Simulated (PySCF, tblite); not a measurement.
# C5H9BO: geometry, infrared bands and NMR shifts

What infrared bands and NMR shifts should C5H9BO (`C=C1OBC[C@@H]1C`) show?

Computed with tblite 0.8.0 and PySCF 2.14.0, with density-fitted response routines of our own, on a single molecule in the gas phase. Atoms are numbered from 0 throughout.

**1. The starting structure**

16 atoms, charge 0, multiplicity 1; geometry from: force field or distance geometry start.

Bonds of the start (Å): C0–C1 1.33, C1–O2 1.40, O2–B3 1.48, B3–C4 1.56, C4–C5 1.52, C5–C6 1.51, C5–C1 1.49, C0–H7 1.07, C0–H8 1.09, B3–H9 1.19, C4–H10 1.12, C4–H11 1.09, C5–H12 1.09, C6–H13 1.11, C6–H14 1.12, C6–H15 1.10.

**2. Optimising the geometry with GFN2-xTB**

Job settings and geometry (Å):

```
{"job": {"kind": "relax", "xc": "GFN2-xTB", "basis": "xTB"}, "charge": 0, "multiplicity": 1}
C     -1.646600    -1.607400     0.286600
C     -0.525400    -0.900100     0.320000
O      0.615600    -1.135500     1.104700
B      1.809400    -0.576200     0.424800
C      1.268900     0.209900    -0.815500
C     -0.205500     0.320200    -0.474200
C     -0.535600     1.553100     0.331500
H     -1.749100    -2.463700     0.922500
H     -2.420400    -1.259300    -0.391500
H      2.946500    -0.815900     0.699100
H      1.334400    -0.381300    -1.759300
H      1.773800     1.161100    -0.962700
H     -0.814500     0.286100    -1.381100
H      0.284300     2.290800     0.237200
H     -0.637400     1.352400     1.424100
H     -1.506300     1.974600     0.022500
```

Launch:

```console
OMP_NUM_THREADS=1 python probes_run.py task.json out
```

The driver reads the jobs from task.json and runs them one after another.

What it wrote:

```text
step      E/eV     max force
  0    -560.36980    2.809
  1    -560.62875    1.453
  2    -560.74592    1.518
  3    -560.80209    0.690
  4    -560.86223    0.550
  5    -560.87925    0.580
  6    -560.89694    0.370
  7    -560.91296    0.420
  8    -560.92892    0.371
  9    -560.93613    0.286
 10    -560.94142    0.270
 11    -560.94719    0.270
 12    -560.95465    0.315
 13    -560.96203    0.261
 14    -560.96772    0.196
 15    -560.97124    0.160
 16    -560.97423    0.174
 17    -560.97788    0.161
 18    -560.98123    0.149
 19    -560.98367    0.133
 20    -560.98560    0.132
 21    -560.98770    0.147
 22    -560.99024    0.136
 23    -560.99305    0.156
 24    -560.99577    0.176
 25    -560.99858    0.157
 26    -561.00229    0.159
 27    -561.00798    0.196
 28    -561.01587    0.281
 29    -561.02526    0.287
 30    -561.03625    0.257
 31    -561.04792    0.271
 32    -561.05615    0.461
 33    -561.05992    0.468
 34    -561.07333    0.267
 35    -561.07926    0.208
 36    -561.08472    0.182
 37    -561.08868    0.153
 38    -561.09235    0.116
 39    -561.09473    0.108
 40    -561.09658    0.137
 41    -561.09829    0.139
 42    -561.09993    0.088
 43    -561.10125    0.054
 44    -561.10171    0.054
 45    -561.10297    0.073
 46    -561.10378    0.073
 47    -561.10468    0.070
 48    -561.10543    0.057
 49    -561.10608    0.046
 50    -561.10647    0.043
 51    -561.10672    0.041
 52    -561.10697    0.036
 53    -561.10725    0.041
 54    -561.10750    0.034
 55    -561.10770    0.034
 56    -561.10788    0.027
 57    -561.10802    0.025
 58    -561.10811    0.024
 59    -561.10817    0.019
 60    -561.10823    0.020
 61    -561.10831    0.022
 62    -561.10839    0.028
 63    -561.10847    0.027
 64    -561.10855    0.022
 65    -561.10866    0.026
 66    -561.10881    0.029
 67    -561.10897    0.024
 68    -561.10909    0.024
 69    -561.10917    0.022
 70    -561.10925    0.022
 71    -561.10931    0.015
 72    -561.10936    0.013
 73    -561.10938    0.014
 74    -561.10941    0.015
 75    -561.10944    0.020
 76    -561.10950    0.019
 77    -561.10957    0.023
 78    -561.10965    0.024
 79    -561.10974    0.026
 80    -561.10983    0.024
 81    -561.10993    0.024
 82    -561.11004    0.026
 83    -561.11017    0.025
 84    -561.11034    0.031
 85    -561.11054    0.027
 86    -561.11071    0.030
 87    -561.11083    0.030
 88    -561.11095    0.026
 89    -561.11109    0.031
 90    -561.11123    0.029
 91    -561.11133    0.016
 92    -561.11137    0.017
 93    -561.11140    0.012
 94    -561.11143    0.015
 95    -561.11145    0.010
```

Step by step: (not every step is listed)

```
step  energy from step 0 (eV)  largest force (eV/Å)
   0                   0.0000                2.8087
   1                  -0.2589                1.4532
   2                  -0.3761                1.5176
   3                  -0.4323                0.6897
   4                  -0.4924                0.5500
   5                  -0.5094                0.5800
   6                  -0.5271                0.3696
   7                  -0.5432                0.4203
   8                  -0.5591                0.3705
  16                  -0.6044                0.1742
  24                  -0.6260                0.1756
  32                  -0.6863                0.4608
  40                  -0.7268                0.1368
  48                  -0.7356                0.0571
  56                  -0.7381                0.0269
  64                  -0.7387                0.0215
  72                  -0.7396                0.0127
  80                  -0.7400                0.0235
  88                  -0.7411                0.0264
  90                  -0.7414                0.0288
  91                  -0.7415                0.0161
  92                  -0.7416                0.0166
  93                  -0.7416                0.0121
  94                  -0.7416                0.0153
  95                  -0.7416                0.0097
```

Close pairs (by a distance rule), those that changed most:

```
  bond  before (Å)  after (Å)  change (Å)
 O2–B3       1.483      1.341      -0.143
 C1–O2       1.405      1.372      -0.032
 B3–C4       1.565      1.593      +0.029
 B3–H9       1.194      1.166      -0.028
C6–H14       1.116      1.088      -0.027
 C1–C5       1.491      1.517      +0.026
 C4–C5       1.517      1.542      +0.025
C4–H10       1.116      1.091      -0.025
```

The end geometry stands in the next job.

**3. Vibrational analysis with GFN2-xTB**

Job settings and geometry (Å):

```
{"job": {"kind": "ir", "xc": "GFN2-xTB", "basis": "xTB"}, "charge": 0, "multiplicity": 1}
C     -1.664237    -1.446694     0.466471
C     -0.465481    -0.933587     0.240984
O      0.671693    -1.515201     0.743037
B      1.785217    -0.902035     0.317480
C      1.403500     0.306547    -0.648306
C     -0.135856     0.315757    -0.553199
C     -0.663484     1.557201     0.168078
H     -1.789677    -2.336476     1.056118
H     -2.547419    -0.989171     0.061727
H      2.827682    -1.295810     0.661897
H      1.732213     0.129833    -1.673542
H      1.823679     1.268333    -0.355406
H     -0.604854     0.256808    -1.539422
H     -0.414054     2.455319    -0.392970
H     -0.222119     1.632362     1.159854
H     -1.744402     1.505757     0.275787
```

What it wrote:

```text
mode    cm-1     km/mol
  1      46.7      0.67
  2     209.8      0.05
  3     229.4      0.03
  4     272.3      0.28
  5     345.0      0.18
  6     389.7      0.50
  7     592.9      4.88
  8     613.2      1.95
  9     638.9      3.51
 10     701.9      5.37
 11     731.6      3.15
 12     802.9     14.33
 13     835.2     54.47
 14     849.7     25.80
 15     859.2     45.52
 16     902.2      5.94
 17     957.3      3.74
 18    1017.1     16.01
 19    1024.6     13.76
 20    1053.1     35.45
 21    1120.6      5.24
 22    1176.4      7.97
 23    1187.6     82.81
 24    1224.2     77.55
 25    1264.0     59.85
 26    1269.8    210.16
 27    1298.3      9.29
 28    1382.7      2.83
 29    1408.2      1.33
 30    1466.6      7.43
 31    1498.7      3.05
 32    1500.6      1.11
 33    1719.6     56.77
 34    2682.2    158.31
 35    2941.6     27.95
 36    2981.4     42.13
 37    3007.5     26.10
 38    3028.6     43.32
 39    3031.5     37.13
 40    3039.3     26.12
 41    3128.6      6.50
 42    3162.6     26.65
```

The strongest bands and the atoms that carry them (share of the mass-weighted mode):

```
cm⁻¹  km/mol                                 atoms
 835    54.5   H9 36 %, B3 19 %, C4 17 %, H10 11 %
 859    45.5             H7 39 %, H8 34 %, C0 21 %
1188    82.8  C4 22 %, H10 17 %, C5 14 %, H11 10 %
1224    77.5            C1 39 %, H12 29 %, O2 13 %
1264    59.9  H12 19 %, B3 17 %, H10 14 %, C5 11 %
1270   210.2   B3 34 %, H12 19 %, O2 19 %, C5 14 %
1720    56.8                      C1 57 %, C0 38 %
2682   158.3                               H9 92 %
```

**4. NMR shieldings: PBE0/pcSseg-1**

Same as in step 3 but for these lines:

```diff
@@ -1,2 +1,2 @@
-{"job": {"kind": "ir", "xc": "GFN2-xTB", "basis": "xTB"}, "charge": 0, "multiplicity": 1}
+{"job": {"kind": "nmr", "xc": "PBE0", "basis": "pcSseg-1"}, "charge": 0, "multiplicity": 1}
 C     -1.664237    -1.446694     0.466471
```

With the program's defaults for keys left out, this is: GIAO PBE0/pcSseg-1 NMR shielding, non-relativistic, gas phase.

What it wrote:

```text
coarse grid: 13184 points
cycle   1  E = -295.5254296038  dE =  9.695e-01  |g| = 6.119e-01  |ddm| = 3.523e+00
cycle   2  E = -295.4717192705  dE =  5.371e-02  |g| = 8.286e-01  |ddm| = 1.018e+00
cycle   3  E = -295.6031548732  dE = -1.314e-01  |g| = 1.138e-01  |ddm| = 6.158e-01
cycle   4  E = -295.6055753199  dE = -2.420e-03  |g| = 3.227e-02  |ddm| = 9.925e-02
cycle   5  E = -295.6057885369  dE = -2.132e-04  |g| = 9.926e-03  |ddm| = 3.335e-02
cycle   6  E = -295.6058088042  dE = -2.027e-05  |g| = 4.734e-03  |ddm| = 1.277e-02
cycle   7  E = -295.6058140885  dE = -5.284e-06  |g| = 7.297e-04  |ddm| = 4.526e-03
final grid: 126808 points
cycle   8  E = -295.6581063238  dE = -4.163e-05  |g| = 1.127e-02  |ddm| = 3.401e-02
cycle   9  E = -295.6580788576  dE =  2.747e-05  |g| = 1.663e-02  |ddm| = 2.054e-02
cycle  10  E = -295.6581330382  dE = -5.418e-05  |g| = 1.637e-03  |ddm| = 1.227e-02
cycle  11  E = -295.6581335998  dE = -5.617e-07  |g| = 2.106e-04  |ddm| = 1.405e-03
cycle  12  E = -295.6581336061  dE = -6.307e-09  |g| = 1.229e-04  |ddm| = 2.896e-04
cycle  13  E = -295.6581336095  dE = -3.381e-09  |g| = 4.028e-05  |ddm| = 1.210e-04
cycle  14  E = -295.6581336099  dE = -4.034e-10  |g| = 8.097e-06  |ddm| = 4.350e-05
converged SCF energy = -295.6581336099

GIAO shielding tensors (ppm)
atom      isotropic    diamagn.    paramagn.     s11        s22        s33       span
  0 C       91.616     254.558    -162.942     -5.315    114.759    165.404    170.719
  1 C        3.052     258.368    -255.317   -105.973     47.248     67.880    173.853
  2 O       42.853     392.682    -349.829   -142.173      7.042    263.689    405.862
  3 B       47.831     193.599    -145.768     -2.046     52.388     93.152     95.199
  4 C      154.828     254.357     -99.529    136.427    148.659    179.399     42.972
  5 C      151.497     250.046     -98.549    136.956    149.604    167.932     30.977
  6 C      158.933     247.899     -88.966    132.791    161.221    182.788     49.997
  7 H       26.613      29.618      -3.005     23.981     24.808     31.050      7.069
  8 H       27.165      32.016      -4.851     24.682     25.347     31.466      6.784
  9 H       26.219      29.466      -3.247     24.483     25.501     28.672      4.189
 10 H       30.023      30.892      -0.870     25.272     28.103     36.693     11.420
 11 H       30.752      31.783      -1.031     25.979     30.440     35.837      9.858
 12 H       28.994      33.210      -4.216     25.250     27.303     34.431      9.181
 13 H       30.503      30.554      -0.051     26.020     28.363     37.126     11.107
 14 H       30.868      31.132      -0.264     27.505     29.250     35.848      8.343
 15 H       30.472      31.159      -0.687     25.838     28.914     36.664     10.826
```

It took 40 s on 1 thread of Arm Neoverse N1, shared host; peak memory 0.74 GiB.

Shifts follow as δ = σ(reference) − σ, with reference shieldings (ppm) from runs at the same level and on the same kind of geometry: 1H TMS 31.72, 13C TMS 186.9, 17O H2O 336.1, 11B BF3·OEt2 100.1. The references are single molecules in the gas phase, so shifts against H2O, NH3, PH3, H3PO4 or CFCl3 are not on the usual liquid scales and can be off by tens of ppm. Atoms listed in one row are averaged.

```
        atoms                                                  environment  σ (ppm)  δ (ppm)  δ scaled to CDCl3
           C1                                 alkene carbon bearing oxygen      3.1    183.9              177.5
           C0                β carbon of an enol-ether or enamine type C=C     91.6     95.3               91.1
           C5                                               allylic sp3 CH    151.5     35.4               32.7
           C4                                          sp3 CH2 bonded to B    154.8     32.1               29.4
           C6                                                methyl carbon    158.9     28.0               25.4
           H9     hydrogen on a boron bonded to C, O, in a 5-membered ring    26.22     5.50                  –
           H7  hydrogen on a β carbon of an enol-ether or enamine type C=C    26.61     5.10               4.92
           H8  hydrogen on a β carbon of an enol-ether or enamine type C=C    27.16     4.55               4.40
          H12                                hydrogen on an allylic sp3 CH    28.99     2.72               2.67
          H10                           hydrogen on an sp3 CH2 bonded to B    30.02     1.69               1.70
H13, H14, H15                                  hydrogen on a methyl carbon    30.61     1.10               1.14
          H11                           hydrogen on an sp3 CH2 bonded to B    30.75     0.97               1.02
           O2                  oxygen bonded to C, B, in a 5-membered ring     42.9    293.2                  –
           B3                boron bonded to C, O, H, in a 5-membered ring     47.8     52.2                  –
```

The scaled column applies a straight-line fit of computed shieldings to shifts measured in CDCl3 (root-mean-square error 0.16 ppm for H, 1.9 ppm for C).

Charges from the same density, by scheme (e):

```
atoms  Mulliken    IAO  Hirshfeld  ESP fit
   C0     -0.14  -0.39      -0.14    -0.69
   C1      0.07   0.20       0.08     0.23
   O2     -0.42  -0.33      -0.14    -0.39
   B3      0.44   0.28       0.19     0.55
   C4     -0.42  -0.44      -0.15    -0.72
   C5     -0.33  -0.12      -0.02     0.57
   C6     -0.20  -0.41      -0.12    -0.56
```

Mayer bond orders: C0–C1 1.96, C1–O2 0.92, O2–B3 1.24, B3–C4 0.95, C4–C5 1.01, C5–C6 1.03, C5–C1 0.97.

Ring of atoms C1, O2, B3, C4, C5: NICS(0) -1.7, NICS(1) -3.1, NICS(1)zz -4.2 ppm (means of both faces).

**5. Outcome**

| quantity | value |
| --- | --- |
| strongest single infrared mode (GFN2-xTB) | 1270 cm⁻¹, 210 km/mol |
| zero-point energy (GFN2-xTB) | 82.3 kcal/mol |
| 13C shifts against TMS (PBE0/pcSseg-1) | 183.9, 95.3, 35.4, 32.1, 28.0 ppm |
| 1H shifts against TMS (PBE0/pcSseg-1, means over atoms taken as alike) | 5.50, 5.10, 4.55, 2.72, 1.69, 1.10, 0.97 ppm |
| 17O shifts against H2O (PBE0/pcSseg-1) | 293.2 ppm |
| 11B shifts against BF3·OEt2 (PBE0/pcSseg-1) | 52.2 ppm |

The optimisation took 95 steps and gained 0.742 eV; among the close pairs (by a distance rule), O2–B3 changed most, from 1.483 to 1.341 Å. All 42 modes are real, so the xTB geometry is a minimum. The strongest single mode, at 1270 cm⁻¹, is spread over several atoms, B3, H12, O2, C5 among them. Unscaled tight-binding wavenumbers are off by several per cent, some by more. Its intensities can rank the bands wrongly. The most deshielded carbon is C1 (alkene carbon bearing oxygen), at 183.9 ppm: an sp2 carbon further deshielded by the attached heteroatom. At PBE0/pcSseg-1: Shielding is most anisotropic at O2 (span 406 ppm, paramagnetic term -350 ppm).
